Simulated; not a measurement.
# Cl2FH3Si2: molecular dynamics, part 2 of 2

Aim: follow the molecule's vibrations and see whether its bonds hold. The start is relaxed first. Runs: 150 steps of 0.25 fs under a Langevin thermostat at 1000 K; 150 steps of 1 fs under a Nosé-Hoover thermostat, set from 1000 K to 2000 K by a schedule. SMILES of the start: F[Si]([SiH3])(Cl)Cl.

RKS PBE0-D4/def2-SVP. The steps go on from the part before.

### Step 9. What the atoms did

One step in 6; energies are changes from step 0:

```
time (fs)  T (K)  potential energy change (meV/atom)  conserved energy change (meV/atom)
      0.0   1000                                 0.0                                0.00
      6.0    863                                13.0                               -0.31
     12.0    717                                27.5                               -0.06
     18.0    719                                28.0                                0.41
     24.0    868                                13.5                               -0.16
     30.0    741                                26.3                               -0.11
     36.0    744                                26.6                               -0.04
     42.0    531                                48.4                                0.37
     48.0    469                                55.2                                0.32
     54.0   1016                                 2.7                               -0.55
     60.0    949                                11.2                               -0.13
     66.0    725                                35.1                                0.38
     72.0    667                                43.4                                0.91
     78.0   1050                                 8.6                                0.12
     84.0   1303                               -13.2                               -0.77
     90.0   1146                                 6.1                               -0.31
     96.0    933                                31.3                                0.67
    102.0    685                                61.0                                1.69
    108.0   1078                                26.1                                0.09
    114.0   1482                                -8.4                               -0.82
    120.0   1184                                27.5                               -0.07
    126.0    725                                79.4                                1.74
    132.0   1102                                50.0                                1.67
    138.0   1408                                27.2                                0.20
    144.0   1495                                25.6                               -0.29
    150.0   1077                                73.4                                0.25
```

time (fs), T (K) and a bar:
```
      0.0       1000 ##############
      7.0        945 ############
     13.0        823 #########
     20.0        814 ########
     26.0        525 
     33.0        549 #
     39.0        794 ########
     46.0        620 ###
     52.0       1019 ##############
     59.0        941 ############
     65.0        584 ##
     72.0        667 ####
     78.0       1050 ###############
     85.0       1115 #################
     91.0       1108 #################
     98.0       1335 ########################
    104.0        986 #############
    111.0        941 ############
    117.0       1003 ##############
    124.0        840 #########
    130.0       1440 ###########################
    137.0       1551 ##############################
    143.0       1341 ########################
    150.0       1077 ################
```

### Step 10. Positions and forces

Positions (Å) and forces (eV/Å):

```xyz
8
time_fs=19.0 T=703 dE=0.2415
Si   -0.046   -0.030   -0.041    1.493    0.892    0.048
F    -0.242   -0.124    1.556   -0.171   -0.426    0.161
Cl    2.044    0.191   -0.301   -0.843    0.338    0.177
Si   -1.312    1.842   -0.694   -2.165   -0.891    3.601
H    -2.587    1.411   -1.325   -0.070   -0.089   -0.105
H    -1.756    2.626    0.716    0.817   -0.878   -1.929
H    -0.527    2.509   -1.593    1.585    1.739   -1.787
Cl   -0.310   -1.765   -1.029   -0.646   -0.686   -0.166
8
time_fs=38.0 T=925 dE=0.0672
Si    0.027    0.002   -0.050   -1.636   -0.778    0.267
F    -0.282   -0.022    1.544    0.169   -0.637    0.045
Cl    1.965    0.180   -0.318    2.064    0.588   -0.095
Si   -1.291    1.808   -0.618    0.885    0.473   -1.199
H    -2.154    1.352   -1.722   -0.473    0.049   -0.123
H    -1.913    2.578    0.450   -0.531   -0.115    0.664
H    -0.327    2.818   -1.184   -0.027   -0.170   -0.117
Cl   -0.297   -1.814   -1.051   -0.452    0.591    0.557
8
time_fs=56.0 T=727 dE=0.2628
Si   -0.006   -0.031   -0.047    0.655    0.046   -0.465
F    -0.304   -0.028    1.549    0.151   -0.596   -0.089
Cl    2.018    0.217   -0.337    0.012    0.167    0.228
Si   -1.267    1.821   -0.636    2.453    0.939   -3.326
H    -2.152    1.529   -1.829    0.371    0.218    0.118
H    -2.082    1.790    0.450   -1.928    0.527    2.660
H    -0.283    3.114   -0.870   -1.330   -1.523    0.404
Cl   -0.328   -1.823   -1.030   -0.384    0.222    0.469
8
time_fs=75.0 T=1143 dE=-0.0204
Si    0.004   -0.053   -0.068    1.313    0.981    0.125
F    -0.295   -0.139    1.529    0.196   -0.184   -0.435
Cl    2.091    0.276   -0.339   -1.221   -0.154    0.252
Si   -1.274    1.818   -0.689   -0.472    1.534    0.781
H    -1.809    2.024   -2.126    0.422   -0.338    0.860
H    -2.397    1.736    0.364    0.236   -0.191   -0.770
H    -0.609    3.165   -0.157   -0.212   -1.286   -0.718
Cl   -0.399   -1.817   -0.967   -0.262   -0.362   -0.095
8
time_fs=94.0 T=739 dE=0.3958
Si    0.119    0.015   -0.095   -2.598   -1.236    0.479
F    -0.248   -0.299    1.465    0.516    0.368   -0.007
Cl    2.077    0.329   -0.320    0.900    0.184   -0.136
Si   -1.296    1.831   -0.693   -2.245   -2.842   -1.099
H    -0.996    1.941   -2.134   -0.172    0.221   -0.389
H    -2.966    1.561   -0.494    2.547    0.517   -0.011
H    -0.560    2.808   -0.040    0.614    2.098    1.311
Cl   -0.493   -1.830   -0.905    0.439    0.690   -0.148
8
time_fs=112.0 T=1155 dE=0.1778
Si    0.046   -0.015   -0.099    0.875   -0.218    0.390
F    -0.137   -0.405    1.442   -0.012    0.464    0.966
Cl    2.096    0.390   -0.309   -0.929   -0.183   -0.154
Si   -1.227    1.800   -0.738   -2.399   -1.307   -1.602
H    -0.646    2.302   -1.990    0.196    0.139   -0.394
H    -2.813    1.488   -0.988    1.858   -0.183    0.064
H    -1.454    2.850    0.158    0.369    1.505    1.616
Cl   -0.558   -1.796   -0.862    0.042   -0.215   -0.885
8
time_fs=131.0 T=1282 dE=0.2396
Si    0.033   -0.055   -0.043    1.137    0.505    1.128
F     0.000   -0.447    1.555   -0.246    0.501   -0.729
Cl    2.054    0.442   -0.311   -0.483   -0.443   -0.144
Si   -1.196    1.799   -0.833    1.691    1.117    2.800
H    -0.350    2.694   -1.706   -0.265   -0.203    0.295
H    -2.077    0.994   -1.553   -1.974   -0.649   -1.148
H    -1.612    2.467    0.581    0.062   -0.516   -1.769
Cl   -0.627   -1.779   -0.893    0.077   -0.313   -0.434
8
time_fs=150.0 T=1077 dE=0.5873
Si    0.111   -0.058    0.085   -2.290   -0.878   -1.693
F     0.103   -0.412    1.643   -0.307    0.000    0.382
Cl    1.978    0.464   -0.332    1.452   -0.002   -0.371
Si   -1.154    1.728   -0.892    0.030    2.015    3.857
H    -0.169    2.922   -1.036   -0.546   -0.769    0.132
H    -1.945    1.677   -2.020   -0.962   -0.827   -2.483
H    -2.412    2.238    0.074    1.741   -0.641   -0.711
Cl   -0.688   -1.780   -0.966    0.882    1.103    0.887
```

Reading of run 2. Under a schedule from 1000 to 2000 K over 150 fs, the atoms average 1211 K over the last tenth of the run. Such a rate, of order 10^16 K/s, is far beyond any furnace or quench, and the atoms lag the set-point. The conserved energy strays from its start by at most 2.49 meV/atom, 2.7 % of the mean kinetic energy, fair for a step of 1 fs. The bonding pattern survives the run.

### Step 11. What came out

This closing draws on all 2 parts.

```
                                     quantity                                    value
                      relaxation of the start                 10 moves, 0.308 eV lower
                                run 1: length                     150 steps of 0.25 fs
      run 1: temperature, first and last step                            875 and 888 K
              run 1: temperature, second half           mean 805 K, from 664 to 1018 K
         run 1: potential energy, second half  +53 meV/atom from this run's first step
                run 1: bonds formed or broken                                        0
                                run 2: length                        150 steps of 1 fs
      run 2: temperature, first and last step                          1000 and 1077 K
              run 2: temperature, second half          mean 1109 K, from 685 to 1582 K
         run 2: potential energy, second half  +31 meV/atom from this run's first step
run 2: largest change of the conserved energy                            2.49 meV/atom
                run 2: bonds formed or broken                                        0
```

In words: Mean temperatures of the second halves: 805 K, 1109 K. No bond formed or broke in any run. 150 fs on 8 atoms is far too short and small for converged averages. The nuclei move classically, without zero-point motion, which matters most for hydrogen.

Wall-clock times with 8 atoms in the input: PBE0-D4/def2-SVP relaxation, 32 s; PBE0-D4/def2-SVP dynamics (2 runs), 5.7 min each. They ran on 2 threads of Arm Neoverse V2. Launch command: `dft run input.yaml --threads 2 --pin off --max-ram 3072MiB --backend cpu --events-out ev --progress --plain --runs-dir out`. This isn't a like-for-like benchmark. The hosts were shared with other jobs. The program was a development build.
